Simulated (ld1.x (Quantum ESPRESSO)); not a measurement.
**Platinum: generating and testing an ultrasoft potential**

Do these settings give a usable potential? It is generated, then checked for transferability, scattering, ghosts and hardness.

The numbers are computed with ld1.x (Quantum ESPRESSO) 7.5 (LDA (PW92), scalar-relativistic, spin-unpolarised reference atom).

**1. Settings**

The settings as typed:

```
element                 : platinum (Pt, Z = 78)
type                    : ultrasoft
frozen core             : [Xe] 4f14
valence charge          : 10
reference configuration : 5d9 6s1 6p0
partial waves           : 6s (bound): rcut 2.00, rcutus 2.35 bohr; 6s channel at 3.15 Ry: rcut 2.00, rcutus 2.35 bohr; 6p (bound, empty): rcut 2.60, rcutus 3.55 bohr; 6p channel at 2.05 Ry: rcut 2.60, rcutus 3.55 bohr; 5d (bound): rcut 2.00, rcutus 2.40 bohr; 5d channel at -0.1 Ry: rcut 2.00, rcutus 2.40 bohr
local potential         : all-electron potential smoothed inside 1.75 bohr (lloc = -1)
core correction         : not asked for
augmentation charge     : PSQ, radius 2.10 bohr
```

The outer shells as boxes (Hund's rule for the drawing; the calculation is spin-unpolarised):

```
[Xe] core
4f [↑↓][↑↓][↑↓][↑↓][↑↓][↑↓][↑↓]
5d [↑↓][↑↓][↑↓][↑↓][↑ ]
6s [↑ ]
6p [  ][  ][  ]
```

The nodes and maxima of the atom's own shells, from an earlier all-electron run, set the scale for the radii.

All-electron outer shells of the reference configuration (LDA (PW92), scalar-relativistic, ld1.x):

| shell | level (eV) | outermost node (bohr) | outermost maximum (bohr) |
| --- | --- | --- | --- |
| 4f | -70.50 | – | 0.38 |
| 5p | -56.29 | 0.53 | 0.98 |
| 5d | -6.38 | 0.57 | 1.26 |
| 6s | -5.96 | 1.14 | 2.38 |
| 6p | -0.96 | 1.36 | 3.55 |

**2. The generation run**

Pt.in

```
 &input
   title='Pt', zed=78., rel=1, dft='PW', iswitch=3,
   config='[Xe] 4f14 5d9 6s1 6p0',
   nld=3, rlderiv=3.85, eminld=-2.0, emaxld=5.0, deld=0.02
 /
 &inputp
   pseudotype=3, tm=.true., lloc=-1, rcloc=1.75,
   nlcc=.false.,
   which_augfun='PSQ', rmatch_augfun=2.10,
   file_pseudopw='Pt.UPF', file_wfcaegen='ae.wfc', file_wfcncgen='nc.wfc', file_beta='beta', file_chi='chi', file_wfcusgen='us.wfc'
 /
6
6S  1  0   1.00   0.00  2.00  2.35  0.0
6S  1  0   0.00   3.15  2.00  2.35  0.0
6P  2  1   0.00   0.00  2.60  3.55  0.0
6P  2  1   0.00   2.05  2.60  3.55  0.0
5D  3  2   9.00   0.00  2.00  2.40  0.0
5D  3  2   0.00  -0.10  2.00  2.40  0.0
 &test
   configts(1)='5d9 6s1 6p0'
 /
```

Run with:

```console
ld1.x < Pt.in > Pt.out
```

What the program wrote to Pt.out (without the banner and most projector matrices):

```text
     Program LD1 v.7.5
     --------------------------- All-electron run ----------------------------

     Pt
     scalar relativistic calculation

     atomic number is 78.00
     dft =PW   lsd =0 sic =0 latt =0  beta=0.20 tr2=1.0E-14
     Exchange-correlation= PW
                           (   1   4   0   0   0   0   0)
     mesh =1277 r(mesh) =  98.81913 a.u. xmin = -7.00 dx = 0.01250
     1 Ry =  13.60569312 eV, c = 137.03599908

     n l     nl                  e(Ry)          e(Ha)          e(eV)
     1 0     1S 1( 2.00)     -5760.5030     -2880.2515    -78375.6362
     2 0     2S 1( 2.00)     -1012.0599      -506.0300    -13769.7768
     2 1     2P 1( 6.00)      -877.3564      -438.6782    -11937.0422
     3 0     3S 1( 2.00)      -237.6995      -118.8497     -3234.0659
     3 1     3P 1( 6.00)      -198.4821       -99.2411     -2700.4867
     4 0     4S 1( 2.00)       -51.0298       -25.5149      -694.2955
     4 1     4P 1( 6.00)       -38.1658       -19.0829      -519.2724
     3 2     3D 1(10.00)      -155.9059       -77.9530     -2121.2084
     5 0     5S 1( 2.00)        -7.5117        -3.7559      -102.2019
     5 1     5P 1( 6.00)        -4.1370        -2.0685       -56.2861
     4 2     4D 1(10.00)       -22.5478       -11.2739      -306.7784
     4 3     4F 1(14.00)        -5.1819        -2.5909       -70.5032
     5 2     5D 1( 9.00)        -0.4686        -0.2343        -6.3754
     6 0     6S 1( 1.00)        -0.4382        -0.2191        -5.9617
     6 1     6P 1( 0.00)        -0.0703        -0.0352        -0.9569

     final scf error:  5.5E-15 reached in  42 iterations

     Etot =  -36806.472164 Ry,  -18403.236082 Ha, -500777.565210 eV

     Ekin =   41049.495854 Ry,   20524.747927 Ha,  558506.843446 eV
     Encl =  -91491.681938 Ry,  -45745.840969 Ha,-1244807.747749 eV
     Eh   =   14323.561215 Ry,    7161.780608 Ha,  194881.978322 eV
     Exc  =    -687.847296 Ry,    -343.923648 Ha,   -9358.639229 eV

     normalization and overlap integrals

     s(1S/1S) =  1.000000  <r> =   0.0172  <r2> =    0.0004  r(max) =   0.0106
     s(2S/2S) =  1.000000  <r> =   0.0724  <r2> =    0.0062  r(max) =   0.0612
     s(2P/2P) =  1.000000  <r> =   0.0652  <r2> =    0.0052  r(max) =   0.0507
     s(3S/3S) =  1.000000  <r> =   0.1872  <r2> =    0.0401  r(max) =   0.1726
     s(3P/3P) =  1.000000  <r> =   0.1883  <r2> =    0.0411  r(max) =   0.1726
     s(4S/4S) =  1.000000  <r> =   0.4153  <r2> =    0.1947  r(max) =   0.3890
     s(4P/4P) =  1.000000  <r> =   0.4422  <r2> =    0.2223  r(max) =   0.4089
     s(3D/3D) =  1.000000  <r> =   0.1705  <r2> =    0.0340  r(max) =   0.1396
     s(5S/5S) =  1.000000  <r> =   0.9512  <r2> =    1.0161  r(max) =   0.8657
     s(5P/5P) =  1.000000  <r> =   1.1036  <r2> =    1.3803  r(max) =   0.9810
     s(4D/4D) =  1.000000  <r> =   0.4685  <r2> =    0.2538  r(max) =   0.4193
     s(4F/4F) =  1.000000  <r> =   0.5162  <r2> =    0.3248  r(max) =   0.3842
     s(5D/5D) =  1.000000  <r> =   1.7006  <r2> =    3.5226  r(max) =   1.2596
     s(6S/6S) =  1.000000  <r> =   2.9042  <r2> =    9.7060  r(max) =   2.3828
     s(6P/6P) =  1.000000  <r> =   4.7777  <r2> =   27.5023  r(max) =   3.5548

     ------------------------ End of All-electron run ------------------------

     --------------------- Generating US pseudopotential ---------------------

      Generating local potential from pseudized AE potential:
      Matching radius rcloc =   1.7500

      Local pseudo, rcloc= 1.765 Estimated cut-off energy=     8.17 Ry
      Wfc-us  6S rcutus= 2.324  Estimated cut-off energy=     8.16 Ry
      Wfc-us  6S rcutus= 2.324  Estimated cut-off energy=    15.07 Ry
      Wfc-us  6P rcutus= 3.555  Estimated cut-off energy=     5.92 Ry
      Wfc-us  6P rcutus= 3.555  Estimated cut-off energy=    12.42 Ry
      Wfc-us  5D rcutus= 2.383  Estimated cut-off energy=    20.75 Ry
      Wfc-us  5D rcutus= 2.383  Estimated cut-off energy=    24.70 Ry

     Q pseudized with Bessel functions
     Expected ecutrho=      99.0163 due to l1=  2   l2=  2

     ------------------- End of pseudopotential generation -------------------

     [... the all-electron block is printed once more ...]


     Computing logarithmic derivative in   3.85573
     Computing logarithmic derivative in   3.85573
     Computing the partial wave expansion
     R is outside the sphere for l=    0 j= 0.00
     R is outside the sphere for l=    0 j= 0.00
     R is outside the sphere for l=    1 j= 0.00
     R is outside the sphere for l=    1 j= 0.00
     R is outside the sphere for l=    2 j= 0.00
     R is outside the sphere for l=    2 j= 0.00

     ---------------------- Testing the pseudopotential ----------------------

     Pt
     scalar relativistic calculation

     atomic number is 78.00   valence charge is 10.00
     dft =PW   lsd =0 sic =0 latt =0  beta=0.20 tr2=1.0E-14
     mesh =1277 r(mesh) =  98.81913 xmin = -7.00 dx = 0.01250

     n l     nl             e AE (Ry)        e PS (Ry)    De AE-PS (Ry)
     3 2     5D   1( 9.00)       -0.46858       -0.46858        0.00000
     1 0     6S   1( 1.00)       -0.43818       -0.43818        0.00000
     2 1     6P   1( 0.00)       -0.07033       -0.07033        0.00000

     eps = 5.0E-16  iter =  4

     Etot =  -36806.472164 Ry,  -18403.236082 Ha, -500777.565210 eV
     Etotps =   -52.721974 Ry,     -26.360987 Ha,    -717.319003 eV

     Ekin =      19.200595 Ry,       9.600297 Ha,     261.237398 eV
     Encl =    -134.781110 Ry,     -67.390555 Ha,   -1833.790425 eV
     Ehrt =      50.687136 Ry,      25.343568 Ha,     689.633624 eV
     Ecxc =      -8.494221 Ry,      -4.247111 Ha,    -115.569765 eV
     Epseu=      20.665626 Ry,      10.332813 Ha,     281.170166 eV

     ---------------------- End of pseudopotential test ----------------------
```

Wall time 3 s (1 thread of Neoverse-V1, shared host). (Generation and the later configuration tests together.)

Partial waves on a coarse radial grid (AE all-electron, PS pseudo):

```
r (bohr)    5d AE   5d PS    6s AE   6s PS
   0.178   0.0783  0.0038  -0.0827  0.0452
   0.355  -0.3944  0.0290   0.1845  0.0921
   0.533  -0.1038  0.0899  -0.1072  0.1431
   0.710   0.3327  0.1884  -0.2977  0.1985
   0.888   0.6379  0.3148  -0.2550  0.2591
   1.065   0.7894  0.4477  -0.0858  0.3232
   1.243   0.8343  0.5649   0.1145  0.3898
   1.420   0.8161  0.6454   0.2938  0.4552
   1.598   0.7654  0.6798   0.4362  0.5170
   1.775   0.7007  0.6692   0.5379  0.5709
   1.953   0.6319  0.6252   0.6048  0.6143
   2.130   0.5651  0.5649   0.6426  0.6439
   2.308   0.5022  0.5022   0.6580  0.6580
   2.485   0.4449  0.4449   0.6565  0.6565
   2.662   0.3933  0.3933   0.6427  0.6427
   2.840   0.3470  0.3470   0.6199  0.6199
   3.018   0.3058  0.3058   0.5912  0.5912
   3.195   0.2695  0.2695   0.5588  0.5588
   3.373   0.2373  0.2373   0.5241  0.5241
   3.550   0.2090  0.2090   0.4887  0.4887
   3.728   0.1839  0.1839   0.4531  0.4531
   3.905   0.1619  0.1619   0.4184  0.4184
   4.083   0.1424  0.1424   0.3847  0.3847
   4.260   0.1254  0.1254   0.3527  0.3527
   4.438   0.1103  0.1103   0.3223  0.3223
   4.615   0.0971  0.0971   0.2939  0.2939
```

(Part 1 of 2 ends here.)
